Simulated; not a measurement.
Program: an electronic-structure code.

Input file:

```yaml
crystal:
  lattice:
    - [10.08925, 0.0, 0.0]
    - [-5.044625, 8.737547, 0.0]
    - [0.0, 0.0, 10.923295]
  atoms:
    - { symbol: Mg, position: [0.19182049, 0.13804261, -0.02233472] }
    - { symbol: Mg, position: [0.06395622, 0.30239977, 0.15522978] }
    - { symbol: Mg, position: [0.05174851, 0.08825623, 0.44620248] }
    - { symbol: Mg, position: [0.30992291, 0.21162211, 0.60709293] }
    - { symbol: Mg, position: [-0.16893109, 0.04583048, -0.02014179] }
    - { symbol: Mg, position: [0.11977445, 0.56477131, 0.3384518] }
    - { symbol: Mg, position: [0.05465181, 0.55494281, 0.67925976] }
    - { symbol: Mg, position: [0.07433371, 0.3461076, 0.90546713] }
    - { symbol: Mg, position: [-0.04029896, 0.55409028, 0.03810196] }
    - { symbol: Mg, position: [0.02887942, 0.79346748, 0.2167779] }
    - { symbol: Mg, position: [-0.05922637, 0.76072565, 0.50888994] }
    - { symbol: Mg, position: [0.09957605, 0.910113, 0.77447682] }
    - { symbol: Mg, position: [0.29946165, -0.07522787, 0.01440798] }
    - { symbol: Mg, position: [0.39028385, 0.25723996, 0.2075731] }
    - { symbol: Mg, position: [0.24817799, -0.15718338, 0.55266066] }
    - { symbol: Mg, position: [0.5277053, 0.1347176, 0.53709682] }
    - { symbol: Mg, position: [0.4867877, 0.41042221, -0.14363339] }
    - { symbol: Mg, position: [0.4960966, 0.61932189, 0.20037984] }
    - { symbol: Mg, position: [0.30212276, 0.42947147, 0.40334057] }
    - { symbol: Mg, position: [0.31235444, 0.58412518, 0.74285044] }
    - { symbol: Mg, position: [0.27833232, 0.61857242, 0.04030943] }
    - { symbol: Mg, position: [0.38404157, 0.87876386, 0.27034427] }
    - { symbol: Mg, position: [0.48313074, 0.76999659, 0.55502668] }
    - { symbol: Mg, position: [0.41938869, 0.94940417, 0.75160207] }
    - { symbol: Mg, position: [0.5606877, -0.2017993, -0.04982604] }
    - { symbol: Mg, position: [0.59835054, 0.13300881, 0.15615672] }
    - { symbol: Mg, position: [0.73381644, 0.0164743, 0.36336978] }
    - { symbol: Mg, position: [0.78264176, 0.0710191, 0.75107218] }
    - { symbol: Mg, position: [0.71097636, 0.30585301, -0.09323928] }
    - { symbol: Mg, position: [0.66692852, 0.49650089, 0.15719632] }
    - { symbol: Mg, position: [0.76164722, 0.38530767, 0.37733867] }
    - { symbol: Mg, position: [0.77568919, 0.54307067, 0.73508074] }
    - { symbol: Mg, position: [0.80898635, 0.74403408, -0.07063891] }
    - { symbol: Mg, position: [0.80138068, 0.87893193, 0.18239744] }
    - { symbol: Mg, position: [0.62077914, 0.53606475, 0.4694284] }
    - { symbol: Mg, position: [0.76388341, 0.82733579, 0.70365537] }
basis:
  ecutwfc: 420.0
kpoints:
  mp_grid: { grid: [1, 1, 1] }
hamiltonian:
  xc: pbe
scf:
  occupations: { method: fermi_dirac, width: 0.16 }
  lower_state_search: "off"
  max_iter: 3
md:
  timestep: 2
  n_steps: 25
  ensemble: nvt_langevin
  temperature: 1440.0
  initial_velocities: maxwell_boltzmann
  seed: 745062
  friction: 0.02
```

Run as:

```bash
$ dft run input.yaml --threads 4 --pin off --max-ram 10240MiB --backend cpu --events-out ev --progress --plain --runs-dir out
```

Q: What does the program answer?

A: No converged result was reached.

```
[...]
Error: did not converge after 3 iterations: dr2 = 2.20e-2 (threshold 3.60e-8), under the density mixer `msr1`, which `scf.mixing.algorithm: auto` chose by the deck's other keys (type `scf.mixing.algorithm: msr1` to keep it); raise `scf.max_iter`, which need not help a stalled SCF, or adjust the mixing (`scf.mixing`) or, under a smearing, its width (`scf.occupations.width`, in either direction: another width is another result); this run sums exchange and correlation on more points than the dense …
```

Cost: the run behind this (36 atoms in its input, 3 SCF iterations) lasted 1.4 s of wall time on 4 threads of Intel Xeon 6975P-C (Granite Rapids), with a peak memory of 0.91 GiB. The host was shared with other jobs. The program was a development build.
